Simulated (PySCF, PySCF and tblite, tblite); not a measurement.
# C5H9NO: a path driven as rotation about a bond, and NMR exchange, part 2 of 2

PySCF and tblite. Atoms count from 0. The steps go on from the part before.

## Step 8: Shieldings, saddle of leg 1: revPBE/pcSseg-1

Job settings and geometry (Å):

```
{"job": {"kind": "nmr", "xc": "revPBE", "basis": "pcSseg-1", "pop": false}, "charge": 0, "multiplicity": 1}
C      2.803753    -0.708562    -0.310495
C      1.689396    -0.317379     0.295660
C      0.416796    -0.192484    -0.438901
O      0.277594    -0.423648    -1.612660
N     -0.661347     0.244087     0.416409
C     -1.702244    -0.771927     0.467990
C     -1.180980     1.522618    -0.045912
H      2.793563    -0.943583    -1.363203
H      3.742612    -0.806157     0.207826
H      1.647451    -0.071203     1.345711
H     -1.265692    -1.700318     0.834807
H     -2.470032    -0.442273     1.166364
H     -2.162148    -0.957270    -0.511723
H     -1.948183     1.854485     0.652067
H     -0.368559     2.248568    -0.049747
H     -1.611978     1.465045    -1.054195
```

What it wrote:

```text
coarse grid: 13160 points
cycle   1  E = -325.5210727513  dE =  7.644e-01  |g| = 9.019e-01  |ddm| = 3.545e+00
cycle   2  E = -324.6588463657  dE =  8.622e-01  |g| = 2.182e+00  |ddm| = 3.113e+00
cycle   3  E = -325.6443964262  dE = -9.856e-01  |g| = 4.294e-01  |ddm| = 2.684e+00
cycle   4  E = -325.6872560737  dE = -4.286e-02  |g| = 1.084e-01  |ddm| = 4.954e-01
cycle   5  E = -325.6892017626  dE = -1.946e-03  |g| = 5.476e-02  |ddm| = 1.210e-01
cycle   6  E = -325.6897842030  dE = -5.824e-04  |g| = 2.180e-02  |ddm| = 6.046e-02
cycle   7  E = -325.6899021516  dE = -1.179e-04  |g| = 7.854e-03  |ddm| = 2.091e-02
cycle   8  E = -325.6899165392  dE = -1.439e-05  |g| = 1.704e-03  |ddm| = 7.454e-03
cycle   9  E = -325.6899172054  dE = -6.662e-07  |g| = 5.192e-04  |ddm| = 2.341e-03
final grid: 126592 points
cycle  10  E = -325.7512021512  dE = -9.895e-07  |g| = 2.096e-02  |ddm| = 4.535e-02
cycle  11  E = -325.7506184358  dE =  5.837e-04  |g| = 5.746e-02  |ddm| = 5.936e-02
cycle  12  E = -325.7512836547  dE = -6.652e-04  |g| = 7.583e-03  |ddm| = 4.777e-02
cycle  13  E = -325.7512961836  dE = -1.253e-05  |g| = 7.120e-04  |ddm| = 6.090e-03
cycle  14  E = -325.7512962965  dE = -1.129e-07  |g| = 2.470e-04  |ddm| = 9.259e-04
cycle  15  E = -325.7512963112  dE = -1.474e-08  |g| = 3.779e-05  |ddm| = 2.612e-04
cycle  16  E = -325.7512963114  dE = -1.791e-10  |g| = 2.412e-05  |ddm| = 4.805e-05
converged SCF energy = -325.7512963114

GIAO shielding tensors (ppm)
atom      isotropic    diamagn.    paramagn.     s11        s22        s33       span
  0 C       42.529     252.183    -209.654    -76.947     33.605    170.927    247.874
  1 C       41.575     254.807    -213.233    -61.290     58.377    127.637    188.927
  2 C      -10.484     250.972    -261.456   -102.548     -0.727     71.823    174.371
  3 O     -224.981     403.300    -628.282   -644.648   -412.689    382.393   1027.041
  4 N      177.813     325.206    -147.392    133.107    165.921    234.413    101.306
  5 C      138.913     246.595    -107.682    110.203    127.503    179.032     68.829
  6 C      138.915     246.594    -107.679    110.205    127.505    179.035     68.830
  7 H       24.674      31.176      -6.502     21.170     24.520     28.330      7.160
  8 H       25.531      28.201      -2.670     22.588     25.798     28.206      5.618
  9 H       25.096      32.990      -7.894     21.796     23.743     29.750      7.954
 10 H       29.252      30.842      -1.590     25.099     27.486     35.172     10.073
 11 H       29.574      30.265      -0.692     26.131     27.450     35.140      9.009
 12 H       29.162      30.472      -1.311     25.317     27.859     34.308      8.991
 13 H       29.573      30.264      -0.691     26.130     27.450     35.139      9.009
 14 H       29.252      30.840      -1.588     25.098     27.484     35.174     10.076
 15 H       29.161      30.471      -1.310     25.316     27.858     34.308      8.992
```

It took 27 s on 1 thread of Arm Neoverse V2, shared host; peak memory 0.65 GiB.

Key values: HOMO -5.07 eV, LUMO -2.74 eV; dipole 1.65 D.

The fields below are evaluated on a grid from the run's orbitals.

Frontier orbitals at revPBE/pcSseg-1, with the share of their density that lies nearest to each atom:

```csv
orbital,energy (eV),lies on
HOMO,-5.07,"N4 61 %; O3 11 %; H12, H15 about 7 % each"
LUMO,-2.74,"C0, C2 about 24 % each; O3 20 %; C1 12 %"
```

ELF in a plane through or near 7 of the atoms.

Ten even steps from '0' (0.00) to '9' (1.00):
```
0000000000000000000000000000
0000000000000000000000000000
0000000000000000000000000000
0000000000000058720000000000
0000000000000199970000000000
0000000011000299973541000000
0000000245200089978995000000
0000133467530014439998000000
0002898578652146759994000000
0006999677165373742210000000
0006999677165373742210000000
0002897578652146759994000000
0000133467530014439997000000
0000000245200089978995000000
0000000011000299973541000000
0000000000000199970000000000
0000000000000058720000000000
0000000000000000000000000000
0000000000000000000000000000
0000000000000000000000000000
```
The map spans 12.8 Å across and 9.3 Å up, centred on the molecule. Atoms in the plane (x, y in Å): C1 (-1.7, 0.0), N4 (0.7, 0.0), H8 (-3.8, 0.0), H10 (0.9, -2.1), H11 (2.4, -1.2), H13 (2.4, 1.2), H14 (0.9, 2.1).

On the surface of density 0.002 e/bohr³ the electrostatic potential runs from -1.49 V near O3 to 0.94 V near H8.

## Step 9: The path in numbers

Job settings and geometry (Å):

```
{"job": {"smiles": "C=CC(=O)N(C)C", "charge": 0, "mult": 1, "motion": "rotation", "what": "amide", "atoms": [2, 4], "drives": [{"terms": [["t", [1, 2, 4, 5], 0.25], ["t", [1, 2, 4, 6], 0.25], ["t", [3, 2, 4, 5], 0.25], ["t", [3, 2, 4, 6], 0.25]], "by": 180, "n": 12}], "flip": [2, 4], "study": "path", "level": {"kind": "nmr", "xc": "revPBE", "basis": "pcSseg-1"}, "fields": [200, 360, 500], "first": 4, "seed": 992, "kind": "path"}, "charge": 0, "multiplicity": 1}
C      2.786600    -0.367921    -0.345733
C      1.641419     0.036283     0.180918
C      0.387462    -0.727721    -0.057632
O      0.401962    -1.920275    -0.313513
N     -0.773808    -0.029469     0.040704
C     -2.029901    -0.734105    -0.065651
C     -0.852756     1.396601     0.249544
H      2.813051    -1.236545    -0.982840
H      3.718306     0.141365    -0.165816
H      1.594703     0.893715     0.835467
H     -1.809018    -1.791630    -0.197698
H     -2.621746    -0.595597     0.842237
H     -2.602328    -0.375732    -0.924642
H     -0.748811     1.656897     1.308440
H     -0.086120     1.918017    -0.322904
H     -1.826613     1.745061    -0.092294
```

What it wrote:

```text
stationary points (kcal/mol above the start)
  n  kind          group   xTB      DFT    lowest mode
  0  minimum      C1       0.00     0.00      37.8
  1  saddle       Cs      15.17    15.96    -131.8
  2  minimum      C1      -0.00     0.00      42.1

GFN2-xTB energies: T/K, barrier G, reaction G (kcal/mol), k forward, k back (1/s)
 150.00    14.96    -0.01   4.94e-10   4.85e-10
 200.00    15.10    -0.00   0.000132   0.000131
 250.00    15.25    -0.00      0.244      0.243
 298.15    15.40    -0.00       32.1       32.1
 350.00    15.57     0.00   1.39e+03   1.39e+03
 400.00    15.74     0.00    2.1e+04   2.11e+04
 500.00    16.09     0.01   9.68e+05   9.74e+05

revPBE/pcSseg-1 + D3(BJ) energies: T/K, barrier G, reaction G (kcal/mol), k forward, k back (1/s)
 150.00    15.75    -0.00   3.54e-11   3.51e-11
 200.00    15.89    -0.00   1.82e-05   1.82e-05
 250.00    16.03     0.00     0.0502     0.0503
 298.15    16.18     0.00       8.52       8.56
 350.00    16.35     0.00        449        452
 400.00    16.52     0.01   7.83e+03   7.89e+03
 500.00    16.87     0.01   4.39e+05   4.43e+05
```

Barriers by level (kcal/mol; entropies in cal/(mol K)). Zero-point and thermal terms come from xTB in every row. ΔG‡ leaves symmetry out; the rate counts one path; effective ΔG‡, where given, is the barrier that would give that rate by Eyring's equation alone:

```csv
level,ΔE‡,with zero-point,ΔH‡,ΔS‡,ΔG‡ (298 K),ΔE of reaction,k at 298 K (1/s),effective ΔG‡
GFN2-xTB,15.17,14.70,14.16,-4.2,15.40,0.00,32,15.40
revPBE/pcSseg-1 + D3(BJ),15.96,15.48,14.94,-4.2,16.18,0.00,8.5,16.18
```

Sites that the driver pairs across this motion, and where their lines would merge (no couplings; faster rotations or exchange between molecules can average them sooner):

```csv
nucleus,sites: shielding (ppm),proton frequency (MHz),spread (Hz),coalescence (K),lines at 298 K
13C,C5: 146.9; C6: 144.7,200,113,341,2
13C,C5: 146.9; C6: 144.7,360,204,350,2
13C,C5: 146.9; C6: 144.7,500,283,355,2
1H,"H10, H11, H12: 28.54; H13, H14, H15: 28.66",200,23,319,2
1H,"H10, H11, H12: 28.54; H13, H14, H15: 28.66",360,42,327,2
1H,"H10, H11, H12: 28.54; H13, H14, H15: 28.66",500,58,332,2
```

## Step 10: Nudged elastic band, band settings drawn wide

Job settings and geometry (Å):

```
{"job": {"images": 9, "spring": 1.0, "start": "idpp", "climb": false, "fmax": 0.1, "method": "GFN1-xTB", "steps": 200, "xc": "GFN1-xTB", "basis": "xTB", "kind": "neb"}, "charge": 0, "multiplicity": 1}
C      2.786600    -0.367921    -0.345733
C      1.641419     0.036283     0.180918
C      0.387462    -0.727721    -0.057632
O      0.401962    -1.920275    -0.313513
N     -0.773808    -0.029469     0.040704
C     -2.029901    -0.734105    -0.065651
C     -0.852756     1.396601     0.249544
H      2.813051    -1.236545    -0.982840
H      3.718306     0.141365    -0.165816
H      1.594703     0.893715     0.835467
H     -1.809018    -1.791630    -0.197698
H     -2.621746    -0.595597     0.842237
H     -2.602328    -0.375732    -0.924642
H     -0.748811     1.656897     1.308440
H     -0.086120     1.918017    -0.322904
H     -1.826613     1.745061    -0.092294
```

What it wrote:

```text
image   E - E0 / eV
  0       0.0000
  1       0.0704
  2       0.2578
  3       0.4752
  4       0.5901
  5       0.4811
  6       0.2646
  7       0.0746
  8       0.0044
```

The highest point is number 4, 13.6 kcal/mol above the first.

## Step 11: Outcome

The summary covers parts 1 to 2.

```
                          quantity                               value
barrier (revPBE/pcSseg-1 + D3(BJ))  ΔE‡ 16.0, ΔG‡(298 K) 16.2 kcal/mol
                barrier (GFN2-xTB)                   ΔE‡ 15.2 kcal/mol
                     rate at 298 K                             8.5 s⁻¹
                   end of the path   the start, renumbered or mirrored
             coalescence of 13C C5                    355 K at 500 MHz
```

**Reading.** The barrier is 16.0 kcal/mol at the DFT level (xTB: 15.2); with thermal terms and the count of paths the DFT value gives a rate of 8.5 s⁻¹ at 298 K. An error of 1.4 kcal/mol changes that rate tenfold. The 13C lines of C5 and its partners, 283 Hz apart at 500 MHz, merge at 355 K, so by this path alone the exchange at 298 K is slow for them; other paths were not followed.
